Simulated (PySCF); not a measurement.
# From one method to the next for NaBi (triplet)

What do other methods print for NaBi (triplet)?

Method: each script names its method and basis; program: PySCF 2.14.0.

5 further runs of the same task are left out: 1 for a known fault of the program, 4 that didn't finish.

### 1 Starting geometry

NaBi (triplet): 2 atoms, charge 0, spin multiplicity 3.

Bond lengths: Na1–Bi2 2.883 Å.

### 2 Base script

input.py

```python
from pyscf import gto, scf

mol = gto.M(
    atom='Na 0 0 0; Bi 0 0 2.883',
    basis='crenbl',
    ecp={'Na': 'crenbl', 'Bi': 'crenbl'},
    charge=0,
    spin=2,
    verbose=4,
)
mf = scf.UHF(mol)
mf.kernel()
mf.stability(internal=True, external=True)
mf.dip_moment()
print('orbital energies (hartree):', [e[max(0, n-3):n+3].round(4) for e, n in zip(mf.mo_energy, mol.nelec)])
```

Command:

```
python input.py
```

Output:

```text
PySCF version 2.14.0

[INPUT] verbose = 4
[INPUT] num. atoms = 2
[INPUT] num. electrons = 24
[INPUT] charge = 0
[INPUT] spin (= nelec alpha-beta = 2S) = 2
[INPUT] symmetry False subgroup None
[INPUT] Mole.unit = angstrom
[INPUT] Symbol           X                Y                Z      unit          X                Y                Z       unit  Magmom
[INPUT]  1 Na     0.000000000000   0.000000000000   0.000000000000 AA    0.000000000000   0.000000000000   0.000000000000 Bohr   0.0
[INPUT]  2 Bi     0.000000000000   0.000000000000   2.883000000000 AA    0.000000000000   0.000000000000   5.448080417121 Bohr   0.0

nuclear repulsion = 24.7793699182102
number of shells = 20
number of NR pGTOs = 50
number of NR cGTOs = 50
basis = crenbl
ecp = {'Na': 'crenbl', 'Bi': 'crenbl'}

******** <class 'pyscf.scf.uhf.UHF'> ********
method = UHF
initial guess = minao
damping factor = 0
level_shift factor = 0
DIIS = <class 'pyscf.scf.diis.CDIIS'>
diis_start_cycle = 1
diis_space = 8
diis_damp = 0
SCF conv_tol = 1e-09
SCF conv_tol_grad = None
SCF max_cycles = 50
direct_scf = True
direct_scf_tol = 1e-13
number electrons alpha = 13  beta = 11
Set gradient conv threshold to 3.16228e-05
init E= -110.081259834446
[... the frontier-level lines of each cycle are left out ...]

cycle= 1 E= -117.52676592617  delta_E= -7.45  |g|= 0.957  |ddm|= 2.02
cycle= 2 E= -117.860220423674  delta_E= -0.333  |g|= 0.433  |ddm|= 2.33
cycle= 3 E= -117.924625093159  delta_E= -0.0644  |g|= 0.0204  |ddm|= 0.585
cycle= 4 E= -117.92530507585  delta_E= -0.00068  |g|= 0.00772  |ddm|= 0.0772
cycle= 5 E= -117.925538962705  delta_E= -0.000234  |g|= 0.00546  |ddm|= 0.0329
cycle= 6 E= -117.925736182426  delta_E= -0.000197  |g|= 0.00477  |ddm|= 0.0269
cycle= 7 E= -117.926225353973  delta_E= -0.000489  |g|= 0.00338  |ddm|= 0.0841
cycle= 8 E= -117.926437495659  delta_E= -0.000212  |g|= 0.00213  |ddm|= 0.0622
cycle= 9 E= -117.926510008626  delta_E= -7.25e-05  |g|= 0.000748  |ddm|= 0.0446
cycle= 10 E= -117.926520924592  delta_E= -1.09e-05  |g|= 0.000249  |ddm|= 0.0211
cycle= 11 E= -117.926521192976  delta_E= -2.68e-07  |g|= 8.37e-05  |ddm|= 0.00233
cycle= 12 E= -117.926521270997  delta_E= -7.8e-08  |g|= 3.85e-05  |ddm|= 0.00242
cycle= 13 E= -117.926521276002  delta_E= -5.01e-09  |g|= 1.49e-05  |ddm|= 0.00065
cycle= 14 E= -117.926521277572  delta_E= -1.57e-09  |g|= 2.97e-06  |ddm|= 0.000277
cycle= 15 E= -117.926521277614  delta_E= -4.24e-11  |g|= 5.32e-07  |ddm|= 3.08e-05
Extra cycle  E= -117.926521277615  delta_E= -4.83e-13  |g|= 2.3e-07  |ddm|= 1.91e-06
converged SCF energy = -117.926521277615  <S^2> = 2.2081543  2S+1 = 3.1357004
uhf_internal: lowest eigs of H = [0.05656963 0.08464546 0.08464893]
<class 'pyscf.scf.uhf.UHF'> wavefunction is stable in the internal stability analysis
uhf_real2complex: lowest eigs of H = [0.04733013 0.04733524 0.06922685]
<class 'pyscf.scf.uhf.UHF'> wavefunction is stable in the real -> complex stability analysis
uhf_external: lowest eigs of H = [2.29753845e-05 2.40953377e-02 4.00788695e-02]
<class 'pyscf.scf.uhf.UHF'> wavefunction is stable in the UHF/UKS -> GHF/GKS stability analysis
Dipole moment(X, Y, Z, Debye): -0.00000, -0.00000, -5.46027
orbital energies (hartree): [array([-0.2797, -0.2797, -0.2703,  0.0168,  0.156 ,  0.1715]), array([-1.245 , -0.5608, -0.1939,  0.0182,  0.062 ,  0.062 ])]
```

It took 2.5 s on 1 thread, shared host.

In short: E(SCF) = -117.926521 Eh, 15 cycles, ⟨S²⟩ = 2.208, μ = 5.46 D, internal stable; real -> complex stable; UHF/UKS -> GHF/GKS stable.

The bond length is a typed value, not an optimised one. The triplet is typed in the script; nothing here shows that it is the ground state.

### 3 MP2

Edit 1 changes step after the SCF: stability → mp2.

input.py, as its differences from that of step 2:

```diff
@@ -1,2 +1,2 @@
-from pyscf import gto, scf
+from pyscf import gto, scf, mp
 
@@ -12,3 +12,3 @@
 mf.kernel()
-mf.stability(internal=True, external=True)
+mp.MP2(mf).kernel()
 mf.dip_moment()
```

Command:

```
python input.py
```

Output:

```text
[... 36 set-up lines left out, the same as in an earlier log ...]
init E= -110.081259834446
[... the frontier-level lines of each cycle are left out ...]

cycle= 1 E= -117.52676592617  delta_E= -7.45  |g|= 0.957  |ddm|= 2.02
cycle= 2 E= -117.860220423674  delta_E= -0.333  |g|= 0.433  |ddm|= 2.33
cycle= 3 E= -117.924625093159  delta_E= -0.0644  |g|= 0.0204  |ddm|= 0.585
cycle= 4 E= -117.92530507585  delta_E= -0.00068  |g|= 0.00772  |ddm|= 0.0772
cycle= 5 E= -117.925538962705  delta_E= -0.000234  |g|= 0.00546  |ddm|= 0.0329
cycle= 6 E= -117.925736182426  delta_E= -0.000197  |g|= 0.00477  |ddm|= 0.0269
cycle= 7 E= -117.926225353973  delta_E= -0.000489  |g|= 0.00338  |ddm|= 0.0841
cycle= 8 E= -117.926437495659  delta_E= -0.000212  |g|= 0.00213  |ddm|= 0.0622
cycle= 9 E= -117.926510008626  delta_E= -7.25e-05  |g|= 0.000748  |ddm|= 0.0446
cycle= 10 E= -117.926520924592  delta_E= -1.09e-05  |g|= 0.000249  |ddm|= 0.0211
cycle= 11 E= -117.926521192976  delta_E= -2.68e-07  |g|= 8.37e-05  |ddm|= 0.00233
cycle= 12 E= -117.926521270997  delta_E= -7.8e-08  |g|= 3.85e-05  |ddm|= 0.00242
cycle= 13 E= -117.926521276002  delta_E= -5.01e-09  |g|= 1.49e-05  |ddm|= 0.00065
cycle= 14 E= -117.926521277572  delta_E= -1.57e-09  |g|= 2.97e-06  |ddm|= 0.000277
cycle= 15 E= -117.926521277614  delta_E= -4.24e-11  |g|= 5.32e-07  |ddm|= 3.08e-05
Extra cycle  E= -117.926521277615  delta_E= -4.83e-13  |g|= 2.3e-07  |ddm|= 1.91e-06
converged SCF energy = -117.926521277615  <S^2> = 2.2081543  2S+1 = 3.1357004

******** <class 'pyscf.mp.ump2.UMP2'> ********
nocc = (np.int64(13), np.int64(11)), nmo = (50, 50)
E(UMP2) = -118.236230706696  E_corr = -0.309709429080892
E(SCS-UMP2) = -118.220752445343  E_corr = -0.294231167728211
E_corr(same-spin) = -0.0893309390409924
E_corr(oppo-spin) = -0.2203784900399
Dipole moment(X, Y, Z, Debye): -0.00000, -0.00000, -5.46027
orbital energies (hartree): [array([-0.2797, -0.2797, -0.2703,  0.0168,  0.156 ,  0.1715]), array([-1.245 , -0.5608, -0.1939,  0.0182,  0.062 ,  0.062 ])]
```

Run time: 1.6 s. Hardware: 1 thread, shared host.

Result: E(SCF) = -117.926521 Eh (no change), 15 cycles, E(MP2) − E(SCF) = -0.30971 Eh, ⟨S²⟩ = 2.208, μ = 5.46 D (of the SCF density).

### 4 SCF alone

Edit 2 changes step after the SCF: stability → none.

input.py, as its differences from that of step 2:

```diff
@@ -12,3 +12,2 @@
 mf.kernel()
-mf.stability(internal=True, external=True)
 mf.dip_moment()
```

Command:

```
python input.py
```

Output:

```text
[... 36 set-up lines left out, the same as in an earlier log ...]
init E= -110.081259834446
[... the frontier-level lines of each cycle are left out ...]

cycle= 1 E= -117.52676592617  delta_E= -7.45  |g|= 0.957  |ddm|= 2.02
cycle= 2 E= -117.860220423674  delta_E= -0.333  |g|= 0.433  |ddm|= 2.33
cycle= 3 E= -117.924625093159  delta_E= -0.0644  |g|= 0.0204  |ddm|= 0.585
cycle= 4 E= -117.92530507585  delta_E= -0.00068  |g|= 0.00772  |ddm|= 0.0772
cycle= 5 E= -117.925538962705  delta_E= -0.000234  |g|= 0.00546  |ddm|= 0.0329
cycle= 6 E= -117.925736182426  delta_E= -0.000197  |g|= 0.00477  |ddm|= 0.0269
cycle= 7 E= -117.926225353973  delta_E= -0.000489  |g|= 0.00338  |ddm|= 0.0841
cycle= 8 E= -117.926437495659  delta_E= -0.000212  |g|= 0.00213  |ddm|= 0.0622
cycle= 9 E= -117.926510008626  delta_E= -7.25e-05  |g|= 0.000748  |ddm|= 0.0446
cycle= 10 E= -117.926520924592  delta_E= -1.09e-05  |g|= 0.000249  |ddm|= 0.0211
cycle= 11 E= -117.926521192976  delta_E= -2.68e-07  |g|= 8.37e-05  |ddm|= 0.00233
cycle= 12 E= -117.926521270997  delta_E= -7.8e-08  |g|= 3.85e-05  |ddm|= 0.00242
cycle= 13 E= -117.926521276002  delta_E= -5.01e-09  |g|= 1.49e-05  |ddm|= 0.00065
cycle= 14 E= -117.926521277572  delta_E= -1.57e-09  |g|= 2.97e-06  |ddm|= 0.000277
cycle= 15 E= -117.926521277614  delta_E= -4.24e-11  |g|= 5.32e-07  |ddm|= 3.08e-05
Extra cycle  E= -117.926521277615  delta_E= -4.83e-13  |g|= 2.3e-07  |ddm|= 1.91e-06
converged SCF energy = -117.926521277615  <S^2> = 2.2081543  2S+1 = 3.1357004
Dipole moment(X, Y, Z, Debye): -0.00000, -0.00000, -5.46027
orbital energies (hartree): [array([-0.2797, -0.2797, -0.2703,  0.0168,  0.156 ,  0.1715]), array([-1.245 , -0.5608, -0.1939,  0.0182,  0.062 ,  0.062 ])]
```

Run time: 1.3 s. Hardware: 1 thread, shared host.

Outcome: E(SCF) = -117.926521 Eh (no change), 15 cycles, ⟨S²⟩ = 2.208, μ = 5.46 D.

### 5 Population analysis

Edit 3 changes step after the SCF: stability → analyze.

input.py, as its differences from that of step 2:

```diff
@@ -12,3 +12,3 @@
 mf.kernel()
-mf.stability(internal=True, external=True)
+mf.mulliken_pop()
 mf.dip_moment()
```

Command:

```
python input.py
```

Output:

```text
[... 36 set-up lines left out, the same as in an earlier log ...]
init E= -110.081259834446
[... the frontier-level lines of each cycle are left out ...]

cycle= 1 E= -117.52676592617  delta_E= -7.45  |g|= 0.957  |ddm|= 2.02
cycle= 2 E= -117.860220423674  delta_E= -0.333  |g|= 0.433  |ddm|= 2.33
cycle= 3 E= -117.924625093159  delta_E= -0.0644  |g|= 0.0204  |ddm|= 0.585
cycle= 4 E= -117.92530507585  delta_E= -0.00068  |g|= 0.00772  |ddm|= 0.0772
cycle= 5 E= -117.925538962705  delta_E= -0.000234  |g|= 0.00546  |ddm|= 0.0329
cycle= 6 E= -117.925736182426  delta_E= -0.000197  |g|= 0.00477  |ddm|= 0.0269
cycle= 7 E= -117.926225353973  delta_E= -0.000489  |g|= 0.00338  |ddm|= 0.0841
cycle= 8 E= -117.926437495659  delta_E= -0.000212  |g|= 0.00213  |ddm|= 0.0622
cycle= 9 E= -117.926510008626  delta_E= -7.25e-05  |g|= 0.000748  |ddm|= 0.0446
cycle= 10 E= -117.926520924592  delta_E= -1.09e-05  |g|= 0.000249  |ddm|= 0.0211
cycle= 11 E= -117.926521192976  delta_E= -2.68e-07  |g|= 8.37e-05  |ddm|= 0.00233
cycle= 12 E= -117.926521270997  delta_E= -7.8e-08  |g|= 3.85e-05  |ddm|= 0.00242
cycle= 13 E= -117.926521276002  delta_E= -5.01e-09  |g|= 1.49e-05  |ddm|= 0.00065
cycle= 14 E= -117.926521277572  delta_E= -1.57e-09  |g|= 2.97e-06  |ddm|= 0.000277
cycle= 15 E= -117.926521277614  delta_E= -4.24e-11  |g|= 5.32e-07  |ddm|= 3.08e-05
Extra cycle  E= -117.926521277615  delta_E= -4.83e-13  |g|= 2.3e-07  |ddm|= 1.91e-06
converged SCF energy = -117.926521277615  <S^2> = 2.2081543  2S+1 = 3.1357004
 ** Mulliken pop       alpha | beta **
pop of  0 Na 2s       -0.03932 | -0.03991
pop of  0 Na 3s        0.59328 | 0.60003
pop of  0 Na 4s        0.46859 | 0.45768
pop of  0 Na 5s       -0.02864 | -0.03471
pop of  0 Na 6s        0.02388 | 0.23709
pop of  0 Na 7s        0.02628 | 0.23104
pop of  0 Na 2px       0.02693 | 0.02689
pop of  0 Na 2py       0.02693 | 0.02689
pop of  0 Na 2pz       0.02707 | 0.02695
pop of  0 Na 3px       0.24198 | 0.24181
pop of  0 Na 3py       0.24198 | 0.24181
pop of  0 Na 3pz       0.24299 | 0.24212
pop of  0 Na 4px       0.49436 | 0.49350
pop of  0 Na 4py       0.49436 | 0.49350
pop of  0 Na 4pz       0.49604 | 0.49436
pop of  0 Na 5px       0.23646 | 0.23731
pop of  0 Na 5py       0.23646 | 0.23731
pop of  0 Na 5pz       0.23353 | 0.23563
pop of  1 Bi 6s       -0.28232 | -0.31369
pop of  1 Bi 7s        0.61166 | 0.71411
pop of  1 Bi 8s        0.66681 | 0.59380
pop of  1 Bi 6px      -0.03714 | 0.00000
pop of  1 Bi 6py      -0.03714 | 0.00000
pop of  1 Bi 6pz      -0.03464 | -0.01606
pop of  1 Bi 7px       0.50603 | -0.00000
pop of  1 Bi 7py       0.50603 | -0.00000
pop of  1 Bi 7pz       0.47127 | 0.22487
pop of  1 Bi 8px       0.52881 | 0.00011
pop of  1 Bi 8py       0.52881 | 0.00011
pop of  1 Bi 8pz       0.51995 | 0.33507
pop of  1 Bi 5dxy      0.52865 | 0.55018
pop of  1 Bi 5dyz      0.53070 | 0.54731
pop of  1 Bi 5dz^2     0.53121 | 0.54667
pop of  1 Bi 5dxz      0.53070 | 0.54731
pop of  1 Bi 5dx2-y2    0.52865 | 0.55018
pop of  1 Bi 6dxy      0.40469 | 0.40319
pop of  1 Bi 6dyz      0.40351 | 0.40203
pop of  1 Bi 6dz^2     0.40282 | 0.40117
pop of  1 Bi 6dxz      0.40351 | 0.40203
pop of  1 Bi 6dx2-y2    0.40469 | 0.40319
pop of  1 Bi 7dxy      0.06585 | 0.04659
pop of  1 Bi 7dyz      0.06539 | 0.05028
pop of  1 Bi 7dz^2     0.06660 | 0.05496
pop of  1 Bi 7dxz      0.06539 | 0.05028
pop of  1 Bi 7dx2-y2    0.06585 | 0.04659
pop of  1 Bi 8dxy      0.00080 | 0.00004
pop of  1 Bi 8dyz      0.00298 | 0.00076
pop of  1 Bi 8dz^2     0.00293 | 0.00881
pop of  1 Bi 8dxz      0.00298 | 0.00076
pop of  1 Bi 8dx2-y2    0.00080 | 0.00004
In total            13.00000 | 11.00000
 ** Mulliken atomic charges   ( Nelec_alpha | Nelec_beta ) **
charge of  0Na =      0.50753  (     4.04317      4.44931 )
charge of  1Bi =     -0.50753  (     8.95683      6.55069 )
Dipole moment(X, Y, Z, Debye): -0.00000, -0.00000, -5.46027
orbital energies (hartree): [array([-0.2797, -0.2797, -0.2703,  0.0168,  0.156 ,  0.1715]), array([-1.245 , -0.5608, -0.1939,  0.0182,  0.062 ,  0.062 ])]
```

Wall time 1.3 s (1 thread, shared host).

Outcome: E(SCF) = -117.926521 Eh (no change), 15 cycles, ⟨S²⟩ = 2.208, μ = 5.46 D.

(Continued in part 2 of 2.)
